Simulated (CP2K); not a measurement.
# PM3 run of AlSnSiH7 (SMILES [SiH3][AlH][SnH3])

What is the energy change on altering one bond length of AlSnSiH7 at PM3? 

The results are computed with CP2K 2026.2.

6 further runs of the same task are left out: 1 that didn't finish, 5 set aside as unsound or not needed. Runs told in other sessions of the task aren't counted.

## (1) The system as given

AlSnSiH7: 10 atoms, total charge 0, spin state singlet. As SMILES, `[SiH3][AlH][SnH3]`. The shape is that of a PBE0-D4/def2-TZVP optimisation.

Bond lengths: Si1–Al2 2.456 Å, Al2–Sn3 2.662 Å, Si1–H4 1.492 Å, Si1–H5 1.489 Å, Si1–H6 1.492 Å, Al2–H7 1.590 Å, Sn3–H8 1.713 Å, Sn3–H9 1.712 Å, Sn3–H10 1.713 Å. Some angles: Si1–Al2–Sn3 119.8°, Si1–Al2–H7 121.6°, Sn3–Al2–H7 118.6°, Al2–Si1–H4 109.8°, Al2–Si1–H5 114.3°, Al2–Si1–H6 109.8°, Al2–Sn3–H8 112.0°, Al2–Sn3–H9 113.4°, Al2–Sn3–H10 111.9°, H4–Si1–H5 107.9°.

## (2) The energy at PM3

File molecule.xyz:

```xyz
10

Si    -1.727600     1.016900    -0.987400
Al     0.630900     0.366100    -0.771800
Sn     1.403800    -1.143700     1.279600
H     -2.584500    -0.202700    -1.056000
H     -2.025800     1.852500    -2.183800
H     -2.154500     1.780100     0.221500
H      1.723200     0.824500    -1.833100
H      2.608000    -0.374300     2.224600
H      0.128400    -1.541500     2.349800
H      2.081400    -2.629000     0.759800
```

File job.inp:

```
&GLOBAL
   PROJECT_NAME job
   RUN_TYPE ENERGY
   PRINT_LEVEL MEDIUM
&END GLOBAL

&FORCE_EVAL
   METHOD Quickstep
   &DFT
      &QS
         METHOD PM3
         EPS_DEFAULT 1.0E-10
         &SE
            &COULOMB
               CUTOFF [angstrom] 50
               RC_RANGE [angstrom] 0
            &END COULOMB
            &EXCHANGE
               CUTOFF [angstrom] 50
               RC_RANGE [angstrom] 0
            &END EXCHANGE
         &END SE
      &END QS
      &POISSON
         PERIODIC NONE
         POISSON_SOLVER ANALYTIC
      &END POISSON
      &SCF
         SCF_GUESS ATOMIC
         EPS_SCF 1.0E-06
         MAX_SCF 150
         ADDED_MOS 8
         &DIAGONALIZATION
            ALGORITHM STANDARD
         &END DIAGONALIZATION
         &MIXING
            METHOD DIRECT_P_MIXING
            ALPHA 0.4
         &END MIXING
      &END SCF
      &PRINT
         &MOMENTS
            PERIODIC F
            REFERENCE COM
            MAX_MOMENT 1
         &END MOMENTS
         &MO ON
            ENERGIES T
            OCCUPATION_NUMBERS T
            NDIGITS 6
            &EACH
               QS_SCF 0
            &END EACH
            ADD_LAST NUMERIC
         &END MO
         &HIRSHFELD OFF
         &END HIRSHFELD
      &END PRINT
   &END DFT
   &SUBSYS
      &CELL
         ABC 13.2 12.5 12.5
         PERIODIC NONE
      &END CELL
      &TOPOLOGY
         COORD_FILE_NAME molecule.xyz
         COORD_FILE_FORMAT XYZ
         &CENTER_COORDINATES
         &END CENTER_COORDINATES
      &END TOPOLOGY
   &END SUBSYS
&END FORCE_EVAL
```

Run with:

```sh
$ OMP_NUM_THREADS=1 cp2k.psmp -i job.inp -o job.out
```

Standard output:

```text
CP2K| version string:                                       CP2K version 2026.2
[...]
 GLOBAL| Method name                                                        CP2K
[...]
 GLOBAL| Run type                                                         ENERGY
[...]
                             - Atoms:                                         10
[...]
                             - Spherical basis functions:                     19
[...]
 Number of electrons:                                                         18
[...]
     1 P_Mix/Diag. 0.40E+00    0.0     0.81674510        -8.1782414308 -8.18E+00
[...]
    23 DIIS/Diag.  0.89E-07    0.0     0.00000082       -11.3056471488 -4.87E-13
  *** SCF run converged in    23 steps ***
  Core-core repulsion energy [eV]:                            563.07554293363489
  Core Hamiltonian energy [eV]:                              -418.96951689969535
  Two-electron integral energy [eV]:                         -903.49666069151681
  Electronic energy [eV]:                                    -870.71784724545375
  Total energy [eV]:                                         -307.64230431181886
  Atomic reference energy [eV]:                               312.14763299752451
  Heat of formation [kcal/mol]:                               103.89535588675105
[...]
 SE_DIPOLE| Moment [Debye]          1.64778907      -1.41477326       1.62315208
 SE_DIPOLE| Derivative [a.u.]       0.00000000       0.00000000       0.00000000
 ENERGY| Total FORCE_EVAL ( QS ) energy [hartree]            -11.305647148764752
[...]
```

Wall time 0.24 s (1 thread of Arm Neoverse V2, shared host).

## (3) The distorted shape

File molecule.xyz:

```xyz
10

Si    -2.269693     2.205168    -0.571550
Al     0.088807     1.554368    -0.355950
Sn     0.861707     0.044568     1.695450
H     -3.126593     0.985568    -0.640150
H     -2.567893     3.040768    -1.767950
H     -2.696593     2.968368     0.637350
H      1.181107     2.012768    -1.417250
H      2.065907     0.813968     2.640450
H     -0.413693    -0.353232     2.765650
H      2.081400    -2.629000     0.759800
```

File molecule.inp:

```
&GLOBAL
   PROJECT_NAME molecule
   RUN_TYPE ENERGY
   PRINT_LEVEL MEDIUM
&END GLOBAL

&FORCE_EVAL
   METHOD Quickstep
   &DFT
      CHARGE 0
      MULTIPLICITY 1
      &QS
         METHOD PM3
         EPS_DEFAULT 1.0E-10
         &SE
            &COULOMB
               CUTOFF [angstrom] 50
               RC_RANGE [angstrom] 0
            &END COULOMB
            &EXCHANGE
               CUTOFF [angstrom] 50
               RC_RANGE [angstrom] 0
            &END EXCHANGE
         &END SE
      &END QS
      &POISSON
         PERIODIC NONE
         POISSON_SOLVER ANALYTIC
      &END POISSON
      &SCF
         SCF_GUESS ATOMIC
         EPS_SCF 1.0E-06
         MAX_SCF 150
         ADDED_MOS 8
         &DIAGONALIZATION
            ALGORITHM STANDARD
         &END DIAGONALIZATION
         &MIXING
            METHOD DIRECT_P_MIXING
            ALPHA 0.4
         &END MIXING
      &END SCF
      # extra output
      &PRINT
         &MOMENTS
            PERIODIC F
            REFERENCE COM
            MAX_MOMENT 1
         &END MOMENTS
         &MO ON
            ENERGIES T
            OCCUPATION_NUMBERS T
            NDIGITS 6
            &EACH
               QS_SCF 0
            &END EACH
            ADD_LAST NUMERIC
         &END MO
         &HIRSHFELD OFF
         &END HIRSHFELD
      &END PRINT
   &END DFT
   &SUBSYS
      &CELL
         ABC [angstrom] 13.2 13.7 12.5
         PERIODIC NONE
      &END CELL
      &TOPOLOGY
         COORD_FILE_NAME molecule.xyz
         COORD_FILE_FORMAT XYZ
         &CENTER_COORDINATES
         &END CENTER_COORDINATES
      &END TOPOLOGY
   &END SUBSYS
&END FORCE_EVAL
```

Run with:

```sh
$ OMP_NUM_THREADS=1 cp2k.psmp -i molecule.inp > molecule.out 2>&1
```

Standard output:

```text
CP2K| version string:                                       CP2K version 2026.2
[...]
 GLOBAL| Method name                                                        CP2K
[...]
 GLOBAL| Run type                                                         ENERGY
[...]
 GENERATE| WARNING:: No connections detected for Hydrogen - Atom Nr:        10 !
 GENERATE|  Preliminary Number of Bonds generated:                             0
 GENERATE|  Achieved consistency in connectivity generation.
[...]
                             - Atoms:                                         10
[...]
                             - Spherical basis functions:                     19
[...]
 Number of electrons:                                                         18
[...]
     1 P_Mix/Diag. 0.40E+00    0.0     0.76463689        -8.2237756084 -8.22E+00
[...]
    23 DIIS/Diag.  0.16E-06    0.0     0.00000046       -11.1619649075 -5.09E-12
  *** SCF run converged in    23 steps ***
  Core-core repulsion energy [eV]:                            543.75548739531928
  Core Hamiltonian energy [eV]:                              -414.05763857935358
  Two-electron integral energy [eV]:                         -866.86072101300419
  Electronic energy [eV]:                                    -847.48799908585579
  Total energy [eV]:                                         -303.73251169053640
  Atomic reference energy [eV]:                               312.14763299752451
  Heat of formation [kcal/mol]:                               194.05732278615719
[...]
 SE_DIPOLE| Moment [Debye]          0.92969063      -0.28206841       1.46498526
 SE_DIPOLE| Derivative [a.u.]       0.00000000       0.00000000       0.00000000
 ENERGY| Total FORCE_EVAL ( QS ) energy [hartree]            -11.161964907468507
[...]
```

Run time: 0.24 s. Hardware: 1 thread of Arm Neoverse V2, shared host.

## (4) Summary of results

At PM3:

```
                                                           quantity           value
                                          first shape: total energy    -11.30565 Eh
                                         first shape: dipole moment          2.71 D
                                           first shape: HOMO energy        -9.88 eV
                                           first shape: LUMO energy        -3.40 eV
                                         first shape: HOMO–LUMO gap         6.49 eV
                                     first shape: heat of formation  103.9 kcal/mol
                                      distorted shape: total energy    -11.16196 Eh
                                     distorted shape: dipole moment          1.76 D
                                       distorted shape: HOMO energy        -9.38 eV
                                       distorted shape: LUMO energy        -3.38 eV
                                     distorted shape: HOMO–LUMO gap         5.99 eV
                                 distorted shape: heat of formation  194.1 kcal/mol
energy change with the Sn3–H10 bond stretched from 1.713 to 3.084 Å        3.910 eV
```

One bond (distorted shape) is far stretched, which a spin-restricted single reference describes badly. With the Sn3–H10 bond stretched from 1.713 to 3.084 Å the energy rises by 3.91 eV (90 kcal/mol). The first shape isn't relaxed at this level, so the change isn't measured from a minimum. A restricted reference can't describe the breaking bond well at this length.
